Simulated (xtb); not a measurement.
# CHBFNSe (SMILES FC1=NB[Se]1): GFN1-xTB

Wanted: a structure relaxation of CHBFNSe. 

The results are computed with xtb 6.7.1.

2 further runs of the same task are left out: 2 set aside as unsound or not needed.

### Step 1. The molecule

The species is CHBFNSe (6 atoms), meant as a singlet with charge 0. As SMILES, `FC1=NB[Se]1`. All atoms were displaced at random from a relaxed shape. The run starts from this shape.

Bond lengths: F1–C2 1.292 Å, C2–N3 1.300 Å, N3–B4 1.465 Å, C2–Se5 1.879 Å, B4–Se5 2.075 Å, B4–H6 1.093 Å. Angles: F1–C2–N3 121.0°, F1–C2–Se5 121.0°, N3–C2–Se5 117.6°, C2–N3–B4 82.8°, N3–B4–Se5 99.8°, C2–Se5–B4 55.0°, N3–B4–H6 127.4°, Se5–B4–H6 130.6°.

### Step 2. A structure relaxation at GFN1-xTB

Contents of xtb.inp:

```
$opt
   hessian=swart
$end
```

Contents of struc.tmol:

```
$coord
      2.617006120949     -2.865391722770      0.017366583085  f
      0.794365273748     -1.290437278723     -0.381422320994  c
     -1.311148677049     -1.443807450998      0.876266003989  n
     -1.402365757085      1.277549346553      0.377359409827  b
      1.237619433540      1.516108372526     -2.512164115555  se
     -2.216932203105      2.746490155009      1.577940211324  h
$end
```

Launch:

```console
xtb struc.tmol --gfn 1 --input xtb.inp --opt normal | tee xtb.out
```

What it wrote:

```text
* xtb version 6.7.1
[...]
          :  # basis functions                  28          :
[...]
          :  # electrons                        26          :
[...]
          :  Hamiltonian                  GFN1-xTB          :
[...]
          :  net charge                          0          :
          :  unpaired electrons                  0          :
[...]
   *** convergence criteria satisfied after 12 iterations ***
[...]
   *** GEOMETRY OPTIMIZATION CONVERGED AFTER 23 ITERATIONS ***
[...]
   *** convergence criteria satisfied after 3 iterations ***
[...]
         ::                     SUMMARY                     ::
         :::::::::::::::::::::::::::::::::::::::::::::::::::::
         :: total energy             -15.692328622408 Eh    ::
         :: gradient norm              0.000740647453 Eh/a0 ::
         :: HOMO-LUMO gap              2.537627638892 eV    ::
         ::.................................................::
         :: SCC energy               -15.785145505204 Eh    ::
         :: -> electrostatic           0.041350697704 Eh    ::
         :: repulsion energy           0.094702687663 Eh    ::
         :: dispersion energy         -0.001885804867 Eh    ::
         :: halogen bond corr.         0.000000000000 Eh    ::
         :: add. restraining           0.000000000000 Eh    ::
         :: total charge              -0.000000000000 e     ::
         :::::::::::::::::::::::::::::::::::::::::::::::::::::
[...]
        13        2.0000           -0.4075832             -11.0909 (HOMO)
        14                         -0.3143271              -8.5533 (LUMO)
[...]
     #   Z sym  total        # sym  WBO       # sym  WBO       # sym  WBO
 ---------------------------------------------------------------------------
     1   9 f    1.178 --     2 c    1.003
     2   6 c    3.835 --     3 n    1.744     1 f    1.003     5 se   0.920
                             4 b    0.161
     3   7 n    2.988 --     2 c    1.744     4 b    0.996     5 se   0.145
     4   5 b    3.225 --     5 se   1.075     3 n    0.996     6 h    0.956
                             2 c    0.161
     5  34 se   2.208 --     4 b    1.075     2 c    0.920     3 n    0.145
     6   1 h    1.000 --     4 b    0.956
 ---------------------------------------------------------------------------
[...]
          | TOTAL ENERGY              -15.692328622408 Eh   |
          | GRADIENT NORM               0.000740647453 Eh/α |
          | HOMO-LUMO GAP               2.537627638892 eV   |
           -------------------------------------------------
[...]
```

Standard error:

```text
normal termination of xtb
```

Wall time 0.32 s (1 thread of Intel Xeon at 2.50GHz (Skylake/Cascade Lake), shared host).

Step by step:

```
step  energy from the first frame kept (eV)
   0                                 0.0000
   1                                -0.1416
   2                                -0.2096
   3                                -0.2249
   4                                -0.2375
   5                                -0.2470
   6                                -0.2533
   7                                -0.2584
   8                                -0.2647
   9                                -0.2701
  10                                -0.2738
  11                                -0.2775
  12                                -0.2792
  13                                -0.2813
  14                                -0.2824
  15                                -0.2838
  16                                -0.2849
  17                                -0.2860
  18                                -0.2867
  19                                -0.2872
  20                                -0.2875
  21                                -0.2877
  22                                -0.2878
```

After the run. Bond lengths: F1–C2 1.305 Å, C2–N3 1.264 Å, N3–B4 1.493 Å, C2–Se5 1.917 Å, B4–Se5 1.968 Å, B4–H6 1.175 Å. Angles: F1–C2–N3 125.6°, F1–C2–Se5 127.0°, N3–C2–Se5 107.4°, C2–N3–B4 93.9°, N3–B4–Se5 96.1°, C2–Se5–B4 62.7°, N3–B4–H6 127.7°, Se5–B4–H6 136.2°.

### Step 3. Summary of results

At GFN1-xTB:

| quantity | value |
| --- | --- |
| total energy at the end | -15.69233 Eh |
| dipole moment | 2.58 D |
| HOMO energy | -11.09 eV |
| LUMO energy | -8.55 eV |
| HOMO–LUMO gap | 2.54 eV |
| dispersion energy | -4.95 kJ/mol |

**Reading.** At the final geometry: Bond lengths: F1–C2 1.305 Å, C2–N3 1.264 Å, N3–B4 1.493 Å, C2–Se5 1.917 Å, B4–Se5 1.968 Å, B4–H6 1.175 Å. Angles: F1–C2–N3 125.6°, F1–C2–Se5 127.0°, N3–C2–Se5 107.4°, C2–N3–B4 93.9°, N3–B4–Se5 96.1°, C2–Se5–B4 62.7°, N3–B4–H6 127.7°, Se5–B4–H6 136.2°. The optimisation took 23 steps and changed the energy by -0.288 eV. Mulliken charges run from -0.46 on N3 to +0.43 on C2.
